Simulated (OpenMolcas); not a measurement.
**CH6AlFSi (SMILES C[SiH2][AlH][F]), step by step**

Aim: a series of 8 runs (HF/ANO-RCC-VDZP, CASSCF(6,5)/ANO-RCC-VDZP, SC-NEVPT2(6,5)/ANO-RCC-VDZP, CASPT2[IPEA 0](6,5)/ANO-RCC-VDZP, RASSCF(6,5)/ANO-RCC-VDZP, CASPT2(6,5)/ANO-RCC-VDZP) of CH6AlFSi. 

The calculation is run with OpenMolcas 26.06.

1 further run of the same task is left out (set aside as unsound or not needed).

**1. The system as given**

CH6AlFSi: 10 atoms, total charge 0, spin state singlet. As SMILES, `C[SiH2][AlH][F]`. Geometry: relaxed at PBE0-D4/def2-TZVP. This is one conformer, not always the lowest.

Bond lengths: C1–Si2 1.882 Å, Si2–Al3 2.453 Å, Al3–F4 1.655 Å, C1–H5 1.092 Å, C1–H6 1.092 Å, C1–H7 1.092 Å, Si2–H8 1.493 Å, Si2–H9 1.493 Å, Al3–H10 1.586 Å. Some angles: C1–Si2–Al3 113.1°, Si2–Al3–F4 117.3°, C1–Si2–H8 109.7°, C1–Si2–H9 109.6°, Al3–Si2–H8 109.0°, Al3–Si2–H9 108.9°, Si2–C1–H5 110.6°, Si2–C1–H6 111.0°, Si2–C1–H7 111.0°, Si2–Al3–H10 127.4°.

**2. The energy at HF/ANO-RCC-VDZP (DKH2, RICD fitting) (run 1)**

File step1.inp:

```
* CH6AlFSi Hartree-Fock
&GATEWAY
XBAS
C.ANO-RCC-VDZP
Si.ANO-RCC-VDZP
Al.ANO-RCC-VDZP
F.ANO-RCC-VDZP
H.ANO-RCC-VDZP
End of Basis
ZMAT
C1
Si2 1 1.882326
Al3 2 2.453039 1 113.07677
F4 3 1.655018 2 117.27719 1 -177.7781
H5 1 1.09217 2 110.64789 3 -179.69962
H6 1 1.092171 5 108.09237 2 121.72141
H7 1 1.092241 5 108.09993 6 116.52869
H8 2 1.493023 1 109.65366 5 58.39808
H9 2 1.493352 8 106.34385 1 118.39316
H10 3 1.586012 4 115.32842 2 179.86563
End of ZMAT
RICD
&SEWARD
RELATIVISTIC = R02E00
&SCF
PRORBITALS = 1 2
```

Command:

```bash
$ export MOLCAS_MEM=1860
$ pymolcas step1.inp > step1.log
```

Standard output (excerpt; [...] marks lines left out):

```text
--- Start Module: gateway ---
[...]
--- Stop Module: gateway /rc=_RC_ALL_IS_WELL_ ---
[...]
--- Start Module: seward ---
[...]
      Basis functions           94
--- Stop Module: seward /rc=_RC_ALL_IS_WELL_ ---
[...]
--- Start Module: scf ---
[...]
       Convergence after  11 Iterations
[...]
::    Total SCF energy                               -672.9283805102
[...]
      Total spin, S                                     0.0000000000
[...]
      Total electronic charge=   48.000000
      Total            charge=   -0.000000
[...]
      Dipole Moment (debye):
      Origin of the operator (angstrom)=    1.1765   -0.0112    2.3963
                   X= -5.5757E-01               Y=  5.7741E-02               Z= -2.7765E+00           Total=  2.8325E+00
      Quadrupole Moment (debye*angstrom):
[...]
--- Stop Module: scf /rc=_RC_ALL_IS_WELL_ ---
[...]
```

Run time: 13 s. Hardware: 1 thread of AMD EPYC 7R43 (Zen 3), shared host; peak memory 0.079 GiB.

**3. The vertical excitations at CASSCF(6,5)/ANO-RCC-VDZP (DKH2, RICD fitting, 3 states averaged) (run 2)**

File step2.input:

```
* CH6AlFSi CASSCF
&GATEWAY
XBAS
C.ANO-RCC-VDZP
Si.ANO-RCC-VDZP
Al.ANO-RCC-VDZP
F.ANO-RCC-VDZP
H.ANO-RCC-VDZP
End of Basis
ZMAT
C1
Si2 1 1.882326
Al3 2 2.453039 1 113.07677
F4 3 1.655018 2 117.27719 1 -177.7781
H5 1 1.09217 2 110.64789 3 -179.69962
H6 1 1.092171 5 108.09237 2 121.72141
H7 1 1.092241 5 108.09993 6 116.52869
H8 2 1.493023 1 109.65366 5 58.39808
H9 2 1.493352 8 106.34385 1 118.39316
H10 3 1.586012 4 115.32842 2 179.86563
End of ZMAT
RICD
&SEWARD
Relativistic
R02E00
&RASSCF
FileOrb
$CurrDir/step1.ScfOrb
Spin
1
Nactel
6 0 0
Inactive
21
Ras2
5
CIRoot
3 3 1
OrbListing
Few
```

Command:

```bash
$ export MOLCAS_MEM=1860
$ pymolcas step2.input > step2.log
```

Standard output (excerpt; [...] marks lines left out):

```text
--- Start Module: gateway ---
[...]
--- Stop Module: gateway /rc=_RC_ALL_IS_WELL_ ---
[...]
--- Start Module: seward ---
[...]
      Basis functions           94
--- Stop Module: seward /rc=_RC_ALL_IS_WELL_ ---
[...]
--- Start Module: rasscf ---
[...]
      Number of active orbitals                  5
[...]
      Spin quantum number                      0.0
[...]
      Active orbitals                            5
[...]
      Number of CSFs                            50
[...]
      Number of root(s) required                 3
[...]
      Convergence after 31 iterations
[...]
      printout of CI-coefficients larger than  0.05 for root  1
      energy=    -672.929680
      conf/sym  11111     Coeff  Weight
             1  22200  -0.99490 0.98983
             4  22u0d   0.05929 0.00352
[...]
      Natural orbitals and occupation numbers for root  1
      sym 1:   1.999687   1.997917   1.989178   0.007880   0.005337
      Natural orbitals and occupation numbers for root  2
      sym 1:   1.998865   1.983048   1.003171   0.997464   0.017451
      Natural orbitals and occupation numbers for root  3
      sym 1:   1.999034   1.992557   1.042468   0.012781   0.953160
      ************************************************************************************************************************
      *                                                    Final results                                                     *
[...]
::    RASSCF root number  1 Total energy:   -672.92967963
::    RASSCF root number  2 Total energy:   -672.74259358
::    RASSCF root number  3 Total energy:   -672.65847397
[...]
      Total electronic charge=   48.000000
      Total            charge=   -0.000000
[...]
      Dipole Moment (debye):
      Origin of the operator (angstrom)=    1.1765   -0.0112    2.3963
                   X=  6.3289E-01               Y=  1.2452E-02               Z= -8.6805E-01           Total=  1.0743E+00
      Quadrupole Moment (debye*angstrom):
[...]
--- Stop Module: rasscf /rc=_RC_ALL_IS_WELL_ ---
[...]
```

Wall time 29 s (1 thread of AMD EPYC 7R43 (Zen 3), shared host); peak memory 0.08 GiB.

The roots found:

```csv
excited state,energy (eV)
1,5.091
2,7.380
```

Runs 3 to 7 aren't shown in full; the table further down has their settings and results.

[end of part 1 of 2]
